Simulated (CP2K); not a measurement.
# MNDO run of C2H2AlCl (SMILES C#[C][AlH][Cl]), part 2 of 2

CP2K 2026.2.

**3. The distorted shape**

molecule.xyz

```xyz
6

C      0.412225     0.966990    -1.647720
C     -0.004441     0.468309    -0.661409
Al    -0.232236    -0.405769     1.027431
Cl    -1.030469    -2.336728     1.304164
H      0.482034     1.565073    -2.637666
H      0.490440     0.064872     2.393680
```

molecule.inp

```
&FORCE_EVAL
    METHOD QS
    &DFT
        &QS
            METHOD MNDO
            EPS_DEFAULT 1.0E-10
            &SE
                &COULOMB
                    CUTOFF [angstrom] 50
                    RC_RANGE [angstrom] 0
                &END
                &EXCHANGE
                    CUTOFF [angstrom] 50
                    RC_RANGE [angstrom] 0
                &END
            &END
        &END
        &POISSON
            PERIODIC NONE
            POISSON_SOLVER ANALYTIC
        &END
        &SCF
            SCF_GUESS ATOMIC
            EPS_SCF 1.0E-06
            MAX_SCF 40
            &OT
                MINIMIZER DIIS
                PRECONDITIONER FULL_ALL
            &END
            &OUTER_SCF
                EPS_SCF 1.0E-06
                MAX_SCF 10
            &END
        &END
        &PRINT
            &MOMENTS
                PERIODIC F
                REFERENCE COM
                MAX_MOMENT 1
            &END
            &MO_CUBES
                NLUMO 3
                NHOMO -1
                WRITE_CUBE F
            &END
            &HIRSHFELD OFF
            &END
        &END
    &END
    &SUBSYS
        &CELL
            ABC 9.5 11.9 13
            PERIODIC NONE
        &END
        &TOPOLOGY
            COORD_FILE_NAME molecule.xyz
            COORD_FILE_FORMAT XYZ
            &CENTER_COORDINATES
            &END
        &END
    &END
&END

&GLOBAL
    PROJECT_NAME molecule
    RUN_TYPE ENERGY
    PRINT_LEVEL MEDIUM
&END
```

Started as:

```
$ OMP_NUM_THREADS=1 cp2k.psmp -i molecule.inp > molecule.out 2>&1
```

The log of the run:

```text
CP2K| version string:                                       CP2K version 2026.2
 CP2K| Input file name                                              molecule.inp

 GLOBAL| Basis set file name                                           BASIS_SET
 GLOBAL| Potential file name                                           POTENTIAL
 GLOBAL| Coordinate file name                                       molecule.xyz
 GLOBAL| Method name                                                        CP2K
 GLOBAL| Project name                                                   molecule
 GLOBAL| Run type                                                         ENERGY
 GLOBAL| FFT library                                                       FFTW3
 GLOBAL| Diagonalization library                                       ScaLAPACK
 GLOBAL| Global print level                                               MEDIUM
 GLOBAL| Total number of message passing processes                             1
 GLOBAL| Number of threads for this process                                    1
 GLOBAL| CPU model name                                 Intel(R) Xeon(R) 6975P-C

 CELL| Volume [angstrom^3]:                                          1469.650000
 CELL| Vector a [angstrom]:       9.500     0.000     0.000   |a| =     9.500000
 CELL| Vector b [angstrom]:       0.000    11.900     0.000   |b| =    11.900000
 CELL| Vector c [angstrom]:       0.000     0.000    13.000   |c| =    13.000000
 CELL| Angle (b,c), alpha [degree]:                                    90.000000
 CELL| Angle (a,c), beta  [degree]:                                    90.000000
 CELL| Angle (a,b), gamma [degree]:                                    90.000000
 CELL| Numerically orthorhombic:                                             YES
 CELL| Periodicity                                                          NONE

 GENERATE|  Preliminary Number of Bonds generated:                             0
 GENERATE|  Achieved consistency in connectivity generation.

                                   2008 - 2015

 SEMIEMPIRICAL|                             Coulomb Integral cutoff/taper values
 SEMIEMPIRICAL| Cutoff [a.u.]                                             94.486
 SEMIEMPIRICAL| Taper  [a.u.]                                             94.486
 SEMIEMPIRICAL| Range  [a.u.]                                              0.000

 SEMIEMPIRICAL|                            Exchange Integral cutoff/taper values
 SEMIEMPIRICAL| Cutoff [a.u.]                                             94.486
 SEMIEMPIRICAL| Taper  [a.u.]                                             94.486
 SEMIEMPIRICAL| Range  [a.u.]                                              0.000

 ATOMIC KIND INFORMATION

  1. Atomic kind: C                                     Number of atoms:       2

     Orbital Basis Set                                             Carbon_STO-6G

       Number of orbital shell sets:                                           2
       Number of orbital shells:                                               2
       Number of primitive Cartesian functions:                               12
       Number of Cartesian basis functions:                                    4
       Number of spherical basis functions:                                    4
       Norm type:                                                              2

     AE Potential information for                                         Carbon
       Gaussian exponent of the core charge distribution:               3.373250
       Electronic configuration (s p d ...):                       2   2   0   0

  2. Atomic kind: Al                                    Number of atoms:       1

     Orbital Basis Set                                          Aluminium_STO-6G

       Number of orbital shell sets:                                           2
       Number of orbital shells:                                               2
       Number of primitive Cartesian functions:                               12
       Number of Cartesian basis functions:                                    4
       Number of spherical basis functions:                                    4
       Norm type:                                                              2

     AE Potential information for                                      Aluminium
       Gaussian exponent of the core charge distribution:               1.436369
       Electronic configuration (s p d ...):                       2   1   0   0

  3. Atomic kind: Cl                                    Number of atoms:       1

     Orbital Basis Set                                           Chlorine_STO-6G

       Number of orbital shell sets:                                           2
       Number of orbital shells:                                               2
       Number of primitive Cartesian functions:                               12
       Number of Cartesian basis functions:                                    4
       Number of spherical basis functions:                                    4
       Norm type:                                                              2

     AE Potential information for                                       Chlorine
       Gaussian exponent of the core charge distribution:               2.040608
       Electronic configuration (s p d ...):                       2   5   0   0

  4. Atomic kind: H                                     Number of atoms:       2

     Orbital Basis Set                                           Hydrogen_STO-6G

       Number of orbital shell sets:                                           1
       Number of orbital shells:                                               1
       Number of primitive Cartesian functions:                                6
       Number of Cartesian basis functions:                                    1
       Number of spherical basis functions:                                    1
       Norm type:                                                              2

     AE Potential information for                                       Hydrogen
       Gaussian exponent of the core charge distribution:              12.500000
       Electronic configuration (s p d ...):                       1   0   0   0

 MOLECULE KIND INFORMATION

 All atoms are their own molecule, skipping detailed information

 TOTAL NUMBERS AND MAXIMUM NUMBERS

  Total number of            - Atomic kinds:                                   4
                             - Atoms:                                          6
                             - Shell sets:                                    10
                             - Shells:                                        10
                             - Primitive Cartesian functions:                 60
                             - Cartesian basis functions:                     18
                             - Spherical basis functions:                     18

  Maximum angular momentum of the orbital basis functions:                     1

 MODULE QUICKSTEP: ATOMIC COORDINATES IN ANGSTROM

   Atom Kind Element         X             Y             Z       Z(eff)     Mass
      1    1 C     6      5.432240      7.302818      4.974273   4.0000  12.0107
      2    1 C     6      5.015574      6.804137      5.960584   4.0000  12.0107
      3    2 Al   13      4.787778      5.930059      7.649424   3.0000  26.9815
      4    3 Cl   17      3.989546      3.999099      7.926157   7.0000  35.4530
      5    4 H     1      5.502049      7.900900      3.984327   1.0000   1.0079
      6    4 H     1      5.510455      6.400699      9.015673   1.0000   1.0079

 SCF PARAMETERS         Density guess:                                    ATOMIC
                        --------------------------------------------------------
                        max_scf:                                              40
                        max_scf_history:                                       0
                        max_diis:                                              4
                        --------------------------------------------------------
                        eps_scf:                                        1.00E-06
                        eps_scf_history:                                0.00E+00
                        eps_diis:                                       0.00E+00
                        eps_eigval:                                     1.00E-05
                        --------------------------------------------------------
                        level_shift [a.u.]:                             0.000000
                        --------------------------------------------------------
                        Outer loop SCF in use
                        No variables optimised in outer loop
                        eps_scf                                         1.00E-06
                        max_scf                                               10
                        No outer loop optimization
                        step_size                                       5.00E-01

 PW_GRID| Information for grid number                                          1
 PW_GRID| Cutoff [a.u.]                                                      1.0
 PW_GRID| spherical cutoff:                                                   NO
 PW_GRID|   Bounds   1             -4       4                Points:           9
 PW_GRID|   Bounds   2             -6       5                Points:          12
 PW_GRID|   Bounds   3             -6       5                Points:          12
 PW_GRID| Volume element (a.u.^3)   7.653         Volume (a.u.^3)      9917.6899
 PW_GRID| Grid span                                                    FULLSPACE

 POISSON| Solver                                                        ANALYTIC
 POISSON| Periodicity                                                       NONE

 Extrapolation method: initial_guess

 Number of electrons:                                                         20
 Number of occupied orbitals:                                                 10
 Number of molecular orbitals:                                                10

 Number of orbital functions:                                                 18
 Number of independent orbital functions:                                     18

 SCF WAVEFUNCTION OPTIMIZATION

  ----------------------------------- OT ---------------------------------------
  Minimizer      : DIIS                : direct inversion
                                         in the iterative subspace
                                         using   7 DIIS vectors
                                         safer DIIS on
  Preconditioner : FULL_ALL            : diagonalization, state selective
  Precond_solver : DEFAULT
  stepsize       :    0.15000000                  energy_gap     :    0.08000000
  eps_taylor     :   0.10000E-15                  max_taylor     :             4
  ----------------------------------- OT ---------------------------------------

  Step     Update method      Time    Convergence         Total energy    Change
  ------------------------------------------------------------------------------
     1 OT DIIS     0.15E+00    0.0     0.36855451       -22.2002472358 -2.22E+01
     2 OT DIIS     0.15E+00    0.0     0.30881627       -23.8763706417 -1.68E+00
     3 OT DIIS     0.15E+00    0.0     0.23864657       -24.6086888055 -7.32E-01
     4 OT DIIS     0.15E+00    0.0     0.19533058       -24.7346365876 -1.26E-01
     5 OT DIIS     0.15E+00    0.0     0.21240466       -24.9241758095 -1.90E-01
     6 OT DIIS     0.15E+00    0.0     0.09976171       -25.1276851715 -2.04E-01
     7 OT DIIS     0.15E+00    0.0     0.07295099       -25.1596316208 -3.19E-02
     8 OT DIIS     0.15E+00    0.0     0.04932627       -25.1777381437 -1.81E-02
     9 OT DIIS     0.15E+00    0.0     0.04789177       -25.1780393110 -3.01E-04
    10 OT DIIS     0.15E+00    0.0     0.01591818       -25.1890595051 -1.10E-02
    11 OT DIIS     0.15E+00    0.0     0.00875832       -25.1912904253 -2.23E-03
    12 OT DIIS     0.15E+00    0.0     0.00623328       -25.1919404886 -6.50E-04
    13 OT DIIS     0.15E+00    0.0     0.00404025       -25.1921781923 -2.38E-04
    14 OT DIIS     0.15E+00    0.0     0.00280682       -25.1922750587 -9.69E-05
    15 OT DIIS     0.15E+00    0.0     0.00196449       -25.1923272496 -5.22E-05
    16 OT DIIS     0.15E+00    0.0     0.00109251       -25.1923616796 -3.44E-05
    17 OT DIIS     0.15E+00    0.0     0.00099131       -25.1923722306 -1.06E-05
    18 OT DIIS     0.15E+00    0.0     0.00048910       -25.1923820602 -9.83E-06
    19 OT DIIS     0.15E+00    0.0     0.00038966       -25.1923848700 -2.81E-06
    20 OT DIIS     0.15E+00    0.0     0.00027664       -25.1923875012 -2.63E-06
    21 OT DIIS     0.15E+00    0.0     0.00027571       -25.1923885197 -1.02E-06
    22 OT DIIS     0.15E+00    0.0     0.00023330       -25.1923892829 -7.63E-07
    23 OT DIIS     0.15E+00    0.0     0.00022919       -25.1923899119 -6.29E-07
    24 OT DIIS     0.15E+00    0.0     0.00014804       -25.1923902530 -3.41E-07
    25 OT DIIS     0.15E+00    0.0     0.00011377       -25.1923906101 -3.57E-07
    26 OT DIIS     0.15E+00    0.0     0.00009107       -25.1923908415 -2.31E-07
    27 OT DIIS     0.15E+00    0.0     0.00006898       -25.1923909768 -1.35E-07
    28 OT DIIS     0.15E+00    0.0     0.00004554       -25.1923910767 -9.98E-08
    29 OT DIIS     0.15E+00    0.0     0.00004196       -25.1923911124 -3.58E-08
    30 OT DIIS     0.15E+00    0.0     0.00003809       -25.1923911293 -1.69E-08
    31 OT DIIS     0.15E+00    0.0     0.00004403       -25.1923911368 -7.50E-09
    32 OT DIIS     0.15E+00    0.0     0.00002572       -25.1923911427 -5.85E-09
    33 OT DIIS     0.15E+00    0.0     0.00001951       -25.1923911471 -4.38E-09
    34 OT DIIS     0.15E+00    0.0     0.00001397       -25.1923911492 -2.15E-09
    35 OT DIIS     0.15E+00    0.0     0.00001133       -25.1923911508 -1.55E-09
    36 OT DIIS     0.15E+00    0.0     0.00000807       -25.1923911520 -1.27E-09
    37 OT DIIS     0.15E+00    0.0     0.00000742       -25.1923911530 -9.95E-10
    38 OT DIIS     0.15E+00    0.0     0.00000737       -25.1923911537 -6.60E-10
    39 OT DIIS     0.15E+00    0.0     0.00000830       -25.1923911541 -4.58E-10
    40 OT DIIS     0.15E+00    0.0     0.00000665       -25.1923911544 -2.55E-10

  Leaving inner SCF loop after reaching    40 steps.

  Core-core repulsion energy [eV]:                            766.55353156752494
  Core Hamiltonian energy [eV]:                             -1115.94406531654795
  Two-electron integral energy [eV]:                         -672.25858443592324
  Electronic energy [eV]:                                   -1452.07335753450957

  Total energy [eV]:                                         -685.51982596698463

  Atomic reference energy [eV]:                               686.45933578800293
  Heat of formation [kcal/mol]:                                21.66561288269254

  outer SCF iter =    1 RMS gradient =   0.66E-05 energy =        -25.1923911544

  ----------------------------------- OT ---------------------------------------
  Minimizer      : DIIS                : direct inversion
                                         in the iterative subspace
                                         using   7 DIIS vectors
                                         safer DIIS on
  Preconditioner : FULL_ALL            : diagonalization, state selective
  Precond_solver : DEFAULT
  stepsize       :    0.15000000                  energy_gap     :    0.08000000
  eps_taylor     :   0.10000E-15                  max_taylor     :             4
  ----------------------------------- OT ---------------------------------------

  Step     Update method      Time    Convergence         Total energy    Change
  ------------------------------------------------------------------------------
     1 OT DIIS     0.15E+00    0.0     0.00000620       -25.1923911549 -5.30E-10
     2 OT DIIS     0.15E+00    0.0     0.00000381       -25.1923911558 -8.34E-10
     3 OT DIIS     0.15E+00    0.0     0.00000087       -25.1923911563 -5.26E-10

  *** SCF run converged in     3 steps ***

  Core-core repulsion energy [eV]:                            766.55353156752494
  Core Hamiltonian energy [eV]:                             -1115.94328158939788
  Two-electron integral energy [eV]:                         -672.26015199307722
  Electronic energy [eV]:                                   -1452.07335758593649

  Total energy [eV]:                                         -685.51982601841155

  Atomic reference energy [eV]:                               686.45933578800293
  Heat of formation [kcal/mol]:                                21.66561169676141

  outer SCF iter =    2 RMS gradient =   0.87E-06 energy =        -25.1923911563
  outer SCF loop converged in   2 iterations or   43 steps

 POPULATION ANALYSIS

  # Atom   Element   Kind        Atomic population                    Net charge
       1      C         1                 4.132166                     -0.132166
       2      C         1                 4.361812                     -0.361812
       3      Al        2                 2.048502                      0.951498
       4      Cl        3                 7.399654                     -0.399654
       5      H         4                 0.843397                      0.156603
       6      H         4                 1.214470                     -0.214470
 # Total charge                          20.000000                      0.000000

 SE_DIPOLE| Dipole type                                             non-periodic
 SE_DIPOLE| Moment [a.u.]          -0.07831138      -0.95007517       0.38473685
 SE_DIPOLE| Moment [Debye]         -0.19904765      -2.41484999       0.97790343
 SE_DIPOLE| Derivative [a.u.]       0.00000000       0.00000000       0.00000000

 *** WARNING in qs_scf_post_se.F:140 :: Printing of MO cube files not ***
 *** implemented for Semi-Empirical method.                           ***

 ENERGY| Total FORCE_EVAL ( QS ) energy [hartree]            -25.192391156293315

 MEMORY| Estimated peak process memory [MiB]                                 188

 -------------------------------------------------------------------------------
 ----                             MULTIGRID INFO                            ----
 -------------------------------------------------------------------------------
 total grid count     :          1806              cutoff [a.u.]            1.00

 -------------------------------------------------------------------------------
 -                                                                             -
 -                                T I M I N G                                  -
 -                                                                             -
 -------------------------------------------------------------------------------
 SUBROUTINE                       CALLS  ASD         SELF TIME        TOTAL TIME
                                MAXIMUM       AVERAGE  MAXIMUM  AVERAGE  MAXIMUM
 CP2K                                 1  1.0    0.003    0.003    0.224    0.224
 qs_energies                          1  2.0    0.000    0.000    0.217    0.217
 scf_env_do_scf                       1  3.0    0.000    0.000    0.215    0.215
 scf_env_do_scf_inner_loop           43  4.0    0.001    0.001    0.208    0.208
 qs_scf_new_mos                      43  5.0    0.000    0.000    0.191    0.191
 qs_scf_loop_do_ot                   43  6.0    0.000    0.000    0.191    0.191
 ot_scf_mini                         43  7.0    0.000    0.000    0.182    0.182
 dbcsr_multiply_generic             937 10.3    0.010    0.010    0.165    0.165
 ot_mini                             43  8.0    0.000    0.000    0.121    0.121
 qs_ot_get_derivative                43  9.0    0.000    0.000    0.096    0.096
 make_m2s                          1874 11.3    0.005    0.005    0.083    0.083
 qs_ot_get_derivative_diag           39 10.0    0.000    0.000    0.070    0.070
 make_images                       1874 12.3    0.012    0.012    0.051    0.051
 qs_ot_get_p                         45  7.9    0.000    0.000    0.046    0.046
 multiply_cannon                    937 11.3    0.018    0.018    0.034    0.034
 -------------------------------------------------------------------------------

 -------------------------------------------------------------------------------
```

Run time: 1 s. Hardware: 1 thread of Intel Xeon 6975P-C (Granite Rapids), shared host; peak memory 0.19 GiB.

**4. Results**

What follows sums up all 2 parts.

At MNDO:

| quantity | value |
| --- | --- |
| first shape: total energy | -25.21100 Eh |
| first shape: dipole moment | 1.47 D |
| first shape: heat of formation | 10.0 kcal/mol |
| distorted shape: total energy | -25.19239 Eh |
| distorted shape: dipole moment | 2.61 D |
| distorted shape: heat of formation | 21.7 kcal/mol |
| energy change with the atoms displaced | 0.506 eV |

In words: With the atoms displaced the energy rises by 0.51 eV (48.9 kJ/mol). The first shape isn't relaxed at this level, so the change isn't measured from a minimum.
